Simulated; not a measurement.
# FNi: levels of theory

Aim: for FNi, compare levels of theory; the runs are relaxing the atoms, batch in weak fields and harmonic vibrations.

Method: DFT unrestricted PBE, scalar-relativistic (X2C), Gaussian basis x2c-TZVPPall, and further levels as typed in the inputs.

## Step 1: The starting structure

Bond lengths: Ni1–F2 1.730 Å.

Structure file:

```xyz
2

Ni    0.0000    0.0000    0.0000
F     0.0000    0.0000    1.7300
```

## Step 2: Relaxing the atoms: FNi

File input.yaml:

```yaml
relax:
  f_tol: 0.001
  max_steps: 200
crystal:
  periodic: [false, false, false]
  atoms:
    - { symbol: Ni, position_ang: [0.0, 0.0, 0.0] }
    - { symbol: F, position_ang: [0.0, 0.0, 1.73] }
magnetization:
  spin_polarized: true
  initial_magnetization: 3
basis:
  gaussian: { orbitals: x2c-TZVPPall }
hamiltonian:
  xc: pbe
output:
  orbitals: {}
```

Started as:

```console
$ dft run input.yaml --threads 4 --pin off --max-ram 8192MiB --backend cpu --events-out ev --progress --plain --runs-dir out
```

Output (excerpt; [...] marks lines left out):

```text
Warning: RAYON_NUM_THREADS=4 ignored (pool sized by the plan → 4); use --threads N
[...]
Functional definition: PBE
[...]
641 factors; their error is unknown
[...]
mean field -44088.79112257 eV, -1620.2331892984 hartree, gradient 9.0e-6 eV, S^2 3.751615; 8 other end points of the search recorded, 0 dependent functions left out
[...]
reference -44088.79116381 eV, -1620.2331908139 hartree; 20, 17 occupied and 75, 78 virtual orbitals, 641 factors
relax step   1: F+E_penalty+E_count = -44088.79112257 eV  Δ(F+E_penalty+E_count) = +0.000e0 eV  max|allowed force component| = 7.933e-1 eV/Å  Δτ_max = 0.0000 Å  (576 SCF iters, accepted)
[...]
relax step   3: F+E_penalty+E_count = -44088.80541375 eV  Δ(F+E_penalty+E_count) = -5.338e-3 eV  max|allowed force component| = 3.524e-2 eV/Å  Δτ_max = 0.0107 Å  (54 SCF iters, accepted)
[...]
relax step   4: F+E_penalty+E_count = -44088.80544635 eV  Δ(F+E_penalty+E_count) = -3.260e-5 eV  max|allowed force component| = 2.586e-5 eV/Å  Δτ_max = 0.0009 Å  (47 SCF iters, accepted)
641 factors; their error is unknown
[...]
mean field -44088.80544635 eV, -1620.2337156876 hartree, gradient 3.1e-6 eV, S^2 3.751629; 12 other end points of the search recorded, 0 dependent functions left out
[...]
reference -44088.80548754 eV, -1620.2337172013 hartree; 20, 17 occupied and 75, 78 virtual orbitals, 641 factors
Total energy: -44088.80548754 eV, -1620.2337172013 hartree
Relativity: scalar
Atom 0 at    -0.000000    -0.000000    -0.018744 Å, force    -0.000000    -0.000000     0.000026 eV/Å
Atom 1 at     0.000000     0.000000     1.748744 Å, force     0.000000     0.000000    -0.000026 eV/Å
Dipole moment:     0.000000     0.000000    -0.345371 e Å
```

It took 21 s on 4 threads of Arm Neoverse V1, shared host; peak memory 0.2 GiB.

The steps of the relaxation:

| step | E - E(step 1) (eV) | largest force component (eV/Å) |
| --- | --- | --- |
| 1 | 0.0000 | 0.7933 |
| 2 | -0.0090 | 0.4721 |
| 3 | -0.0143 | 0.0352 |
| 4 | -0.0143 | 0.0000 |

Step 1 is the start.

Before: Bond lengths: Ni1–F2 1.730 Å.

After: Bond lengths: Ni1–F2 1.767 Å.

## Step 3: Batch in weak fields

It takes final geometries of earlier steps.

File input.yaml:

```yaml
magnetization:
  spin_polarized: true
  initial_magnetization: 3
hamiltonian:
  xc: pbe
batch:
  members: [f0p.yaml, f0m.yaml, f1p.yaml, f1m.yaml, f2p.yaml, f2m.yaml]
output:
  forces: true
# f0m.yaml, one of 6 members:
crystal:
  periodic: [false, false, false]
  atoms:
    - { symbol: Ni, position_ang: [0.0, 0.0, -0.01874391] }
    - { symbol: F, position_ang: [0.0, 0.0, 1.74874391] }
basis:
  gaussian:
    orbitals: x2c-TZVPPall
    point_charges:
      - { charge: 2.500062, position_ang: [60.0, 0.0, 0.865] }
      - { charge: -2.500062, position_ang: [-60.0, 0.0, 0.865] }
```

Output (excerpt; [...] marks lines left out):

```text
Warning: RAYON_NUM_THREADS=4 ignored (pool sized by the plan → 4); use --threads N
[...]
[... 1 set-up line as earlier in the session ...]
[...]
Member 2: Total energy: -44088.80555225 eV, -1620.2337195795 hartree
Member 2: Relativity: scalar
Member 2: Atom 0 at     0.000000     0.000000    -0.018744 Å, force    -0.000000     0.003916     0.000029 eV/Å
Member 2: Atom 1 at     0.000000     0.000000     1.748744 Å, force    -0.000000    -0.003909    -0.000029 eV/Å
Member 2: Dipole moment:     0.000019     0.006424    -0.345370 e Å
Member 3: Total energy: -44088.80555226 eV, -1620.2337195796 hartree
Member 3: Relativity: scalar
Member 3: Atom 0 at     0.000000     0.000000    -0.018744 Å, force     0.000000    -0.003916     0.000029 eV/Å
Member 3: Atom 1 at     0.000000     0.000000     1.748744 Å, force     0.000000     0.003909    -0.000029 eV/Å
Member 3: Dipole moment:    -0.000019    -0.006424    -0.345370 e Å
[...]
Member 5: Relativity: scalar
Member 5: Atom 0 at     0.000000     0.000000    -0.018744 Å, force    -0.000000    -0.000000    -0.019781 eV/Å
Member 5: Atom 1 at     0.000000     0.000000     1.748744 Å, force     0.000000     0.000000     0.019792 eV/Å
Member 5: Dipole moment:    -0.000000     0.000000    -0.352669 e Å
Member 0: Total energy: -44088.80555226 eV, -1620.2337195797 hartree
Member 0: Relativity: scalar
Member 0: Atom 0 at     0.000000     0.000000    -0.018744 Å, force     0.003916    -0.000000     0.000029 eV/Å
Member 0: Atom 1 at     0.000000     0.000000     1.748744 Å, force    -0.003909    -0.000000    -0.000029 eV/Å
Member 0: Dipole moment:     0.006424     0.000019    -0.345370 e Å
Member 1: Total energy: -44088.80555226 eV, -1620.2337195796 hartree
Member 1: Relativity: scalar
Member 1: Atom 0 at     0.000000     0.000000    -0.018744 Å, force    -0.003916     0.000000     0.000029 eV/Å
Member 1: Atom 1 at     0.000000     0.000000     1.748744 Å, force     0.003909     0.000000    -0.000029 eV/Å
Member 1: Dipole moment:    -0.006424    -0.000019    -0.345370 e Å
```

Run time: 2.1 min. Hardware: 4 threads of Arm Neoverse V1, shared host; peak memory 0.53 GiB.

## Step 4: Harmonic vibrations

It takes the final geometry of step 3.

File input.yaml:

```yaml
crystal:
  periodic: [false, false, false]
  atoms:
    - { symbol: Ni, position_ang: [0.0, 0.0, -0.01874391] }
    - { symbol: F, position_ang: [0.0, 0.0, 1.74874391] }
magnetization:
  spin_polarized: true
  initial_magnetization: 3
basis:
  gaussian: { orbitals: x2c-TZVPPall }
hamiltonian:
  xc: pbe
phonons: {}
```

Started as:

```console
$ dft run input.yaml --threads 4 --pin off --max-ram 8192MiB --backend cpu --events-out ev --progress --plain --runs-dir out
```

Output (excerpt; [...] marks lines left out):

```text
Warning: RAYON_NUM_THREADS=4 ignored (pool sized by the plan → 4); use --threads N
[...]
[... 1 set-up line as earlier in the session ...]
[...]
641 factors; their error is unknown
[...]
mean field -44088.80544635 eV, -1620.2337156877 hartree, gradient 6.2e-6 eV, S^2 3.751629; 9 other end points of the search recorded, 0 dependent functions left out
[...]
reference -44088.80548754 eV, -1620.2337172014 hartree; 20, 17 occupied and 75, 78 virtual orbitals, 641 factors
[...]
641 factors; their error is unknown
[...]
mean field -44088.80544635 eV, -1620.2337156877 hartree, gradient 1.1e-6 eV, S^2 3.751629; 0 other end points of the search recorded, 0 dependent functions left out
[...]
reference -44088.80548754 eV, -1620.2337172014 hartree; 20, 17 occupied and 75, 78 virtual orbitals, 641 factors
[...]
641 factors; their error is unknown
[...]
641 factors; their error is unknown
mean field -44088.80538751 eV, -1620.2337135253 hartree, gradient 2.1e-6 eV, S^2 3.751630; 0 other end points of the search recorded, 0 dependent functions left out
[...]
reference -44088.80542869 eV, -1620.2337150388 hartree; 20, 17 occupied and 75, 78 virtual orbitals, 641 factors
[...]
641 factors; their error is unknown
mean field -44088.80538703 eV, -1620.2337135077 hartree, gradient 2.6e-6 eV, S^2 3.751628; 0 other end points of the search recorded, 0 dependent functions left out
[...]
reference -44088.80542822 eV, -1620.2337150214 hartree; 20, 17 occupied and 75, 78 virtual orbitals, 641 factors
Total energy: -44088.80548754 eV, -1620.2337172014 hartree
Relativity: scalar
Atom 0 at     0.000000     0.000000    -0.018744 Å, force    -0.000000     0.000000     0.000026 eV/Å
Atom 1 at     0.000000     0.000000     1.748744 Å, force     0.000000    -0.000000    -0.000026 eV/Å
Dipole moment:     0.000000     0.000000    -0.345371 e Å
Vibrations: 598.57 cm⁻¹, zero-point energy 0.037106 eV
```

Run time: 13 s. Hardware: 4 threads of Arm Neoverse V1, shared host; peak memory 0.19 GiB.

Harmonic frequencies from the force constants, with rigid motions projected out (i: imaginary):

| mode | cm⁻¹ | IR (km/mol) |
| --- | --- | --- |
| 1 | 600 | 66.5 |

## Step 5: Relaxing the atoms: unrestricted r2SCAN (X2C), Gaussian basis x2c-TZVPPall

File input.yaml:

```yaml
relax:
  f_tol: 0.001
  max_steps: 200
crystal:
  periodic: [false, false, false]
  atoms:
    - { symbol: Ni, position_ang: [0.0, 0.0, 0.0] }
    - { symbol: F, position_ang: [0.0, 0.0, 1.73] }
magnetization:
  spin_polarized: true
  initial_magnetization: 3
basis:
  gaussian: { orbitals: x2c-TZVPPall }
hamiltonian:
  xc: r2scan
```

Started as:

```console
$ dft run input.yaml --threads 4 --pin off --max-ram 8192MiB --backend cpu --events-out ev --progress --plain --runs-dir out
```

Output (excerpt; [...] marks lines left out):

```text
Warning: RAYON_NUM_THREADS=4 ignored (pool sized by the plan → 4); use --threads N
[...]
Functional definition: r2SCAN
[...]
641 factors; their error is unknown
[...]
mean field -44096.06890324 eV, -1620.5006428049 hartree, gradient 6.5e-6 eV, S^2 3.753734; 2 other end points of the search recorded, 0 dependent functions left out
[...]
reference -44096.06892027 eV, -1620.5006434310 hartree; 20, 17 occupied and 75, 78 virtual orbitals, 641 factors
relax step   1: F+E_penalty+E_count = -44096.06890324 eV  Δ(F+E_penalty+E_count) = +0.000e0 eV  max|allowed force component| = 6.750e-1 eV/Å  Δτ_max = 0.0000 Å  (87 SCF iters, accepted)
[...]
relax step   3: F+E_penalty+E_count = -44096.07843207 eV  Δ(F+E_penalty+E_count) = -3.169e-3 eV  max|allowed force component| = 2.044e-2 eV/Å  Δτ_max = 0.0080 Å  (56 SCF iters, accepted)
[...]
relax step   4: F+E_penalty+E_count = -44096.07844179 eV  Δ(F+E_penalty+E_count) = -9.719e-6 eV  max|allowed force component| = 3.711e-4 eV/Å  Δτ_max = 0.0005 Å  (46 SCF iters, accepted)
641 factors; their error is unknown
[...]
mean field -44096.07844179 eV, -1620.5009933404 hartree, gradient 6.7e-6 eV, S^2 3.753710; 3 other end points of the search recorded, 0 dependent functions left out
[...]
reference -44096.07845877 eV, -1620.5009939645 hartree; 20, 17 occupied and 75, 78 virtual orbitals, 641 factors
Total energy: -44096.07845877 eV, -1620.5009939645 hartree
Relativity: scalar
Atom 0 at    -0.000000     0.000000    -0.014512 Å, force    -0.000000     0.000000    -0.000371 eV/Å
Atom 1 at     0.000000    -0.000000     1.744512 Å, force    -0.000000    -0.000000     0.000371 eV/Å
Dipole moment:    -0.000000    -0.000000    -0.441614 e Å
```

Wall time 19 s (4 threads of Arm Neoverse V1, shared host); peak memory 0.22 GiB.

The steps of the relaxation:

| step | energy from step 1 (eV) | largest force component (eV/Å) |
| --- | --- | --- |
| 1 | 0.0000 | 0.6750 |
| 2 | -0.0064 | 0.3809 |
| 3 | -0.0095 | 0.0204 |
| 4 | -0.0095 | 0.0004 |

Step 1 is the start.

Before: Bond lengths: Ni1–F2 1.730 Å.

After: Bond lengths: Ni1–F2 1.759 Å.

## Step 6: Batch in weak fields

It takes final geometries of earlier steps.

File input.yaml:

```yaml
magnetization:
  spin_polarized: true
  initial_magnetization: 3
hamiltonian:
  xc: r2scan
batch:
  members: [f0p.yaml, f0m.yaml, f1p.yaml, f1m.yaml, f2p.yaml, f2m.yaml]
output:
  forces: true
# f0m.yaml, one of 6 members:
crystal:
  periodic: [false, false, false]
  atoms:
    - { symbol: Ni, position_ang: [0.0, 0.0, -0.01451157] }
    - { symbol: F, position_ang: [0.0, 0.0, 1.74451157] }
basis:
  gaussian:
    orbitals: x2c-TZVPPall
    point_charges:
      - { charge: 2.500062, position_ang: [60.0, 0.0, 0.865] }
      - { charge: -2.500062, position_ang: [-60.0, 0.0, 0.865] }
```

Output (excerpt; [...] marks lines left out):

```text
Warning: RAYON_NUM_THREADS=4 ignored (pool sized by the plan → 4); use --threads N
[...]
[... 1 set-up line as earlier in the session ...]
[...]
Member 0: Total energy: -44096.07852249 eV, -1620.5009963061 hartree
Member 0: Relativity: scalar
Member 0: Atom 0 at     0.000000     0.000000    -0.014512 Å, force     0.005026     0.000000    -0.000368 eV/Å
Member 0: Atom 1 at     0.000000     0.000000     1.744512 Å, force    -0.005022    -0.000000     0.000368 eV/Å
Member 0: Dipole moment:     0.006376     0.000000    -0.441614 e Å
Member 3: Total energy: -44096.07852274 eV, -1620.5009963150 hartree
Member 3: Relativity: scalar
Member 3: Atom 0 at     0.000000     0.000000    -0.014512 Å, force     0.000000    -0.005030    -0.000367 eV/Å
Member 3: Atom 1 at     0.000000     0.000000     1.744512 Å, force    -0.000000     0.005022     0.000367 eV/Å
Member 3: Dipole moment:     0.000000    -0.006400    -0.441615 e Å
[...]
Member 4: Relativity: scalar
Member 4: Atom 0 at     0.000000     0.000000    -0.014512 Å, force    -0.000000     0.000000     0.022189 eV/Å
Member 4: Atom 1 at     0.000000     0.000000     1.744512 Å, force     0.000000    -0.000000    -0.022201 eV/Å
Member 4: Dipole moment:    -0.000000    -0.000000    -0.434959 e Å
Member 5: Total energy: -44096.08735289 eV, -1620.5013208172 hartree
Member 5: Relativity: scalar
Member 5: Atom 0 at     0.000000     0.000000    -0.014512 Å, force    -0.000000     0.000000    -0.023021 eV/Å
Member 5: Atom 1 at     0.000000     0.000000     1.744512 Å, force     0.000000    -0.000000     0.023033 eV/Å
Member 5: Dipole moment:    -0.000000    -0.000000    -0.448257 e Å
Member 1: Total energy: -44096.07852249 eV, -1620.5009963061 hartree
Member 1: Relativity: scalar
Member 1: Atom 0 at     0.000000     0.000000    -0.014512 Å, force    -0.005026    -0.000000    -0.000368 eV/Å
Member 1: Atom 1 at     0.000000     0.000000     1.744512 Å, force     0.005022     0.000000     0.000368 eV/Å
Member 1: Dipole moment:    -0.006376     0.000000    -0.441614 e Å
```

Run time: 2.5 min. Hardware: 4 threads of Arm Neoverse V1, shared host; peak memory 0.58 GiB.

(Part 1 of 2 ends here.)
